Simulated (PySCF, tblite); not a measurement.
**C6H11As: geometry, infrared bands and NMR shifts**

What infrared bands and NMR shifts should C6H11As (`C#CCC[As](C)C`) show?

Programs: tblite 0.8.0 and PySCF 2.14.0, with density-fitted response routines of our own. Each step states its level of theory. These are calculated values for one molecule in the gas phase, unless marked as measured. Atoms count from 0, in the outputs and in this text.

## (1) Starting geometry

18 atoms, charge 0, multiplicity 1; geometry from: force field or distance geometry start.

Bonds of the start (Å): C0–C1 1.23, C1–C2 1.46, C2–C3 1.52, C3–As4 1.96, As4–C5 1.96, As4–C6 1.95, C0–H7 1.05, C2–H8 1.09, C2–H9 1.12, C3–H10 1.12, C3–H11 1.07, C5–H12 1.12, C5–H13 1.11, C5–H14 1.09, C6–H15 1.13, C6–H16 1.10, C6–H17 1.12.

## (2) Relaxing the molecule with GFN2-xTB

What the job is given:

```
{"job": {"kind": "relax", "xc": "GFN2-xTB", "basis": "xTB"}, "charge": 0, "multiplicity": 1}
C      4.110800    -0.283600    -0.582800
C      2.962300    -0.119200    -0.160600
C      1.620600     0.059200     0.373900
C      0.650700    -0.306700    -0.744500
As    -1.173600    -0.082200    -0.076600
C     -2.459300    -1.369700    -0.797900
C     -1.795900     1.761100    -0.087100
H      5.091000    -0.393600    -0.948700
H      1.484400     1.080300     0.744300
H      1.472100    -0.702700     1.187000
H      0.818600    -1.394700    -0.972500
H      0.847800     0.307800    -1.604000
H     -3.277100    -1.469400    -0.041200
H     -1.953800    -2.356300    -0.855100
H     -2.823900    -1.142500    -1.802000
H     -1.967300     2.065400     0.984000
H     -2.671100     1.959700    -0.715000
H     -0.945000     2.393600    -0.442600
```

The run is started by

```bash
OMP_NUM_THREADS=1 python probes_run.py task.json out
```

One launch serves the whole session: the jobs run in the order shown.

Output:

```text
step      E/eV     max force
  0    -562.74829    4.224
  1    -562.78068   10.798
  2    -563.34228    1.855
  3    -563.46884    0.989
  4    -563.55502    0.520
  5    -563.57950    0.472
  6    -563.62440    0.588
  7    -563.66708    0.824
  8    -563.72689    0.706
  9    -563.78956    0.585
 10    -563.85734    0.563
 11    -563.90187    0.523
 12    -563.92922    0.433
 13    -563.95394    0.391
 14    -563.96946    0.309
 15    -563.98190    0.240
 16    -563.99126    0.197
 17    -563.99812    0.203
 18    -564.00244    0.153
 19    -564.00530    0.123
 20    -564.00766    0.100
 21    -564.00994    0.133
 22    -564.01206    0.126
 23    -564.01418    0.100
 24    -564.01664    0.104
 25    -564.01950    0.145
 26    -564.02254    0.190
 27    -564.02571    0.163
 28    -564.02912    0.133
 29    -564.03283    0.126
 30    -564.03697    0.181
 31    -564.04137    0.204
 32    -564.04540    0.143
 33    -564.04882    0.136
 34    -564.05161    0.134
 35    -564.05434    0.143
 36    -564.05719    0.133
 37    -564.06002    0.104
 38    -564.06241    0.094
 39    -564.06479    0.142
 40    -564.06743    0.170
 41    -564.07041    0.158
 42    -564.07284    0.098
 43    -564.07459    0.095
 44    -564.07580    0.102
 45    -564.07711    0.101
 46    -564.07863    0.096
 47    -564.07990    0.099
 48    -564.08085    0.085
 49    -564.08155    0.054
 50    -564.08214    0.051
 51    -564.08278    0.097
 52    -564.08355    0.096
 53    -564.08442    0.113
 54    -564.08524    0.085
 55    -564.08592    0.075
 56    -564.08655    0.077
 57    -564.08729    0.096
 58    -564.08822    0.091
 59    -564.08894    0.063
 60    -564.08944    0.051
 61    -564.08989    0.041
 62    -564.09034    0.046
 63    -564.09073    0.045
 64    -564.09098    0.042
 65    -564.09115    0.037
 66    -564.09129    0.029
 67    -564.09144    0.026
 68    -564.09157    0.031
 69    -564.09170    0.031
 70    -564.09185    0.034
 71    -564.09206    0.037
 72    -564.09238    0.052
 73    -564.09283    0.053
 74    -564.09337    0.054
 75    -564.09392    0.046
 76    -564.09437    0.078
 77    -564.09472    0.089
 78    -564.09502    0.060
 79    -564.09535    0.040
 80    -564.09584    0.107
 81    -564.09657    0.185
 82    -564.09760    0.217
 83    -564.09869    0.155
 84    -564.09952    0.071
 85    -564.10014    0.076
 86    -564.10072    0.132
 87    -564.10128    0.178
 88    -564.10190    0.102
 89    -564.10251    0.051
 90    -564.10288    0.094
 91    -564.10348    0.126
 92    -564.10413    0.102
 93    -564.10461    0.049
 94    -564.10484    0.031
 95    -564.10499    0.048
 96    -564.10517    0.056
 97    -564.10553    0.060
 98    -564.10633    0.059
 99    -564.10765    0.071
100    -564.10897    0.087
101    -564.10870    0.224
102    -564.11103    0.095
103    -564.11203    0.070
104    -564.10442    0.542
105    -564.11613    0.129
106    -564.11788    0.120
107    -564.09793    0.737
108    -564.12145    0.081
109    -564.12351    0.083
110    -564.11898    0.537
111    -564.12799    0.084
112    -564.12969    0.108
113    -564.13213    0.262
114    -564.13390    0.140
115    -564.13530    0.078
116    -564.13645    0.087
117    -564.13714    0.071
118    -564.13789    0.067
119    -564.13887    0.089
120    -564.13964    0.059
121    -564.14008    0.071
122    -564.14045    0.046
123    -564.14076    0.036
124    -564.14102    0.039
125    -564.14122    0.031
126    -564.14141    0.033
127    -564.14162    0.040
128    -564.14185    0.037
129    -564.14213    0.053
130    -564.14244    0.047
131    -564.14279    0.053
132    -564.14315    0.048
133    -564.14337    0.037
134    -564.14358    0.024
135    -564.14372    0.031
136    -564.14382    0.030
137    -564.14387    0.021
138    -564.14390    0.011
139    -564.14392    0.016
140    -564.14394    0.020
141    -564.14398    0.021
142    -564.14401    0.018
143    -564.14404    0.013
144    -564.14407    0.013
145    -564.14409    0.014
146    -564.14412    0.015
147    -564.14416    0.013
148    -564.14421    0.016
149    -564.14427    0.022
150    -564.14434    0.029
151    -564.14444    0.032
152    -564.14458    0.034
153    -564.14471    0.031
154    -564.14482    0.018
155    -564.14488    0.027
156    -564.14495    0.032
157    -564.14501    0.024
158    -564.14508    0.013
159    -564.14511    0.014
160    -564.14515    0.017
161    -564.14517    0.018
162    -564.14520    0.017
163    -564.14523    0.023
164    -564.14526    0.027
165    -564.14530    0.026
166    -564.14536    0.031
167    -564.14543    0.025
168    -564.14552    0.021
169    -564.14563    0.025
170    -564.14580    0.043
171    -564.14601    0.053
172    -564.14629    0.044
173    -564.14652    0.045
174    -564.14665    0.027
175    -564.14673    0.021
176    -564.14680    0.024
177    -564.14686    0.025
178    -564.14689    0.016
179    -564.14690    0.011
180    -564.14691    0.006
```

Hardware: 1 thread of Intel Xeon at 2.50GHz, shared host.

Relaxation path: (not every step is listed)

```tsv
step	energy from step 0 (eV)	largest force (eV/Å)
0	0.0000	4.2236
1	-0.0324	10.7980
2	-0.5940	1.8552
3	-0.7206	0.9891
4	-0.8067	0.5197
5	-0.8312	0.4718
6	-0.8761	0.5884
7	-0.9188	0.8236
8	-0.9786	0.7062
24	-1.2684	0.1040
40	-1.3191	0.1697
56	-1.3383	0.0774
72	-1.3441	0.0520
88	-1.3536	0.1021
104	-1.3561	0.5420
120	-1.3913	0.0590
136	-1.3955	0.0297
152	-1.3963	0.0337
168	-1.3972	0.0211
175	-1.3984	0.0212
176	-1.3985	0.0237
177	-1.3986	0.0245
178	-1.3986	0.0162
179	-1.3986	0.0107
180	-1.3986	0.0064
```

Close pairs (by a distance rule), those that changed most:

```tsv
bond	before (Å)	after (Å)	change (Å)
C0–C1	1.235	1.197	-0.038
C6–H15	1.127	1.089	-0.037
C3–As4	1.956	1.989	+0.034
As4–C6	1.946	1.976	+0.031
C3–H10	1.124	1.094	-0.030
C5–H12	1.119	1.089	-0.029
C6–H17	1.118	1.089	-0.029
C2–H9	1.124	1.096	-0.028
```

The next job starts from the end point, and lists it.

## (3) Infrared spectrum with GFN2-xTB

What the job is given:

```
{"job": {"kind": "ir", "xc": "GFN2-xTB", "basis": "xTB"}, "charge": 0, "multiplicity": 1}
C      3.887722    -0.181868    -0.956776
C      2.878475    -0.021773    -0.333790
C      1.625566     0.147518     0.372262
C      0.480373    -0.548546    -0.365976
As    -1.258331    -0.328717     0.575204
C     -2.347811    -1.167454    -0.840507
C     -1.597955     1.539252     0.026862
H      4.783154    -0.316216    -1.486017
H      1.413966     1.218733     0.465380
H      1.721968    -0.267708     1.382356
H      0.699956    -1.617269    -0.447215
H      0.399428    -0.152281    -1.382402
H     -3.407237    -1.008915    -0.643314
H     -2.168124    -2.241030    -0.870047
H     -2.107436    -0.746137    -1.815353
H     -2.649182     1.780857     0.179357
H     -1.354786     1.684013    -1.024855
H     -1.008505     2.233858     0.623654
```

Output:

```text
mode    cm-1     km/mol
  1      51.9      0.41
  2      59.3      0.40
  3      93.2      0.39
  4     131.2      0.03
  5     156.0      0.01
  6     171.2      0.13
  7     207.7      0.04
  8     235.8      1.02
  9     241.9      1.34
 10     301.9      0.09
 11     402.2      8.71
 12     570.7     53.11
 13     574.4     49.40
 14     615.0     32.24
 15     639.4     23.83
 16     679.0     20.46
 17     715.9      5.43
 18     759.5     10.99
 19     802.2      8.58
 20     812.6     58.68
 21     851.4     62.26
 22     913.6     18.57
 23     986.1      2.80
 24    1060.8      1.20
 25    1109.6      3.85
 26    1188.2      4.32
 27    1242.4      0.53
 28    1302.8      2.08
 29    1307.8      0.20
 30    1318.6      0.65
 31    1442.0      1.19
 32    1451.8      0.12
 33    1461.2      1.26
 34    1462.0      0.34
 35    1466.7      3.93
 36    1473.9      2.35
 37    2293.1     20.52
 38    2908.9     14.82
 39    2925.5     67.53
 40    2928.3     30.29
 41    2940.3     35.59
 42    2979.9      6.50
 43    2985.2     46.91
 44    2987.3     22.86
 45    2993.1     74.65
 46    2995.9     41.78
 47    2998.2     22.59
 48    3397.9      1.73
```

The strongest bands and the atoms that carry them (share of the mass-weighted mode):

```tsv
cm⁻¹	km/mol	atoms
571	53.1	C6 69 %, As4 16 %
574	49.4	C5 69 %, As4 16 %
813	58.7	H12 20 %, H15 20 %, H16 13 %, H14 11 %
851	62.3	H13 22 %, H17 21 %, H14 15 %, H16 13 %
2926	67.5	H11 68 %, H10 16 %
2985	46.9	H14 60 %, H16 18 %
2993	74.7	H12 60 %, H15 22 %
2996	41.8	H17 48 %, H15 30 %
```

## (4) Nuclear shieldings: PBE0/pcSseg-1

Settings changed since step 3:

```diff
@@ -1,2 +1,2 @@
-{"job": {"kind": "ir", "xc": "GFN2-xTB", "basis": "xTB"}, "charge": 0, "multiplicity": 1}
+{"job": {"kind": "nmr", "xc": "PBE0", "basis": "pcSseg-1"}, "charge": 0, "multiplicity": 1}
 C      3.887722    -0.181868    -0.956776
```

Method: GIAO PBE0/pcSseg-1 NMR shielding, non-relativistic, gas phase.

Output:

```text
coarse grid: 65608 points
cycle   1  E = -2470.1573697144  dE = -2.870e-01  |g| = 8.315e-01  |ddm| = 4.061e+00
cycle   2  E = -2470.1464195379  dE =  1.095e-02  |g| = 7.375e-01  |ddm| = 1.148e+00
cycle   3  E = -2470.2303795588  dE = -8.396e-02  |g| = 1.262e-01  |ddm| = 6.562e-01
cycle   4  E = -2470.2337961000  dE = -3.417e-03  |g| = 3.275e-02  |ddm| = 1.663e-01
cycle   5  E = -2470.2340527938  dE = -2.567e-04  |g| = 1.397e-02  |ddm| = 4.012e-02
cycle   6  E = -2470.2340991061  dE = -4.631e-05  |g| = 3.327e-03  |ddm| = 1.222e-02
cycle   7  E = -2470.2341018159  dE = -2.710e-06  |g| = 6.649e-04  |ddm| = 3.113e-03
final grid: 139416 points
cycle   8  E = -2470.2341049675  dE = -1.890e-09  |g| = 7.833e-04  |ddm| = 2.419e-03
cycle   9  E = -2470.2341047590  dE =  2.085e-07  |g| = 1.216e-03  |ddm| = 2.089e-03
cycle  10  E = -2470.2341051238  dE = -3.648e-07  |g| = 2.759e-04  |ddm| = 1.136e-03
cycle  11  E = -2470.2341051431  dE = -1.932e-08  |g| = 4.289e-05  |ddm| = 2.591e-04
cycle  12  E = -2470.2341051434  dE = -2.738e-10  |g| = 4.681e-06  |ddm| = 2.974e-05
converged SCF energy = -2470.2341051434

GIAO shielding tensors (ppm)
atom      isotropic    diamagn.    paramagn.     s11        s22        s33       span
  0 C      112.158     256.820    -144.662     40.495     44.009    251.971    211.475
  1 C       96.962     257.186    -160.224     -8.652      1.753    297.783    306.435
  2 C      168.447     249.140     -80.693    153.642    167.918    183.781     30.139
  3 C      148.123     252.006    -103.884    126.597    143.782    173.989     47.393
  4 As    1438.375    2874.301   -1435.926   1391.691   1415.974   1507.460    115.769
  5 C      171.835     248.775     -76.940    161.789    163.167    190.548     28.760
  6 C      172.085     249.546     -77.461    157.900    165.945    192.410     34.510
  7 H       30.290      33.721      -3.431     25.009     25.046     40.815     15.806
  8 H       29.492      29.473       0.018     22.676     32.101     33.698     11.021
  9 H       29.333      27.771       1.563     23.034     30.336     34.630     11.596
 10 H       29.899      32.687      -2.788     24.594     29.959     35.145     10.550
 11 H       30.315      33.626      -3.312     25.698     30.955     34.291      8.593
 12 H       30.729      29.120       1.609     25.577     27.233     39.377     13.800
 13 H       30.686      29.920       0.766     25.564     27.437     39.056     13.492
 14 H       30.883      31.038      -0.155     26.185     28.961     37.502     11.317
 15 H       30.711      29.647       1.063     25.613     27.379     39.140     13.528
 16 H       31.077      31.523      -0.446     26.828     28.713     37.689     10.861
 17 H       30.589      30.500       0.089     25.361     28.014     38.393     13.032
```

Wall time 2 min (1 thread of Intel Xeon at 2.50GHz, shared host); peak memory 0.91 GiB.

Shifts follow as δ = σ(reference) − σ, with reference shieldings (ppm) from runs at the same level and on the same kind of geometry: 1H TMS 31.72, 13C TMS 186.9, 75As AsH3 1989. The references are single molecules in the gas phase. Shifts against hydride references such as AlH4− lie on their own scale. Atoms listed in one row are averaged.

```tsv
atoms	environment	σ (ppm)	δ (ppm)
C1	alkyne carbon	97.0	90.0
C0	terminal alkyne carbon	112.2	74.8
C3	sp3 CH2 bonded to As	148.1	38.8
C2	propargylic sp3 CH2	168.4	18.5
C5, C6	methyl carbon bonded to As	172.0	15.0
H8, H9	hydrogen on a propargylic sp3 CH2	29.41	2.30
H10, H11	hydrogen on an sp3 CH2 bonded to As	30.11	1.61
H7	hydrogen on a terminal alkyne carbon	30.29	1.43
H12, H13, H14, H15, H16, H17	hydrogen on a methyl carbon bonded to As	30.78	0.94
As4	arsenic bonded to 3 C	1438	550
```

Charges from the same density, by scheme (e):

```tsv
atoms	Mulliken	IAO	Hirshfeld	ESP fit
C0	-0.39	-0.26	-0.13	-0.49
C1	0.18	-0.02	-0.04	-0.02
C2	-0.14	-0.27	-0.06	-0.06
C3	-0.38	-0.43	-0.12	-0.09
As4	0.10	0.50	0.21	-0.16
C5, C6	-0.41	-0.61	-0.18	-0.24
```

Mayer bond orders: C0–C1 2.52, C1–C2 1.13, C2–C3 1.02, C3–As4 0.98, As4–C5 1.03, As4–C6 1.02.

## (5) Results

| quantity | value |
| --- | --- |
| strongest single infrared mode (GFN2-xTB) | 2993 cm⁻¹, 75 km/mol |
| zero-point energy (GFN2-xTB) | 90.9 kcal/mol |
| 13C shifts against TMS (PBE0/pcSseg-1, means over atoms taken as alike) | 90.0, 74.8, 38.8, 18.5, 15.0 ppm |
| 1H shifts against TMS (PBE0/pcSseg-1, means over atoms taken as alike) | 2.30, 1.61, 1.43, 0.94 ppm |
| 75As shifts against AsH3 (PBE0/pcSseg-1) | 550 ppm |

What this shows: Over 180 steps the energy fell by 1.399 eV; of the close pairs, C0–C1 changed most, 1.235 to 1.197 Å. All 48 modes are real, so the xTB geometry is a minimum. Unscaled tight-binding wavenumbers are off by several per cent, some by more. Its intensities can rank the bands wrongly. At PBE0/pcSseg-1: Shielding is most anisotropic at C1 (span 306 ppm, paramagnetic term -160 ppm). Spin-orbit coupling is left out, which matters for shieldings and couplings at and beside the heavy atoms.
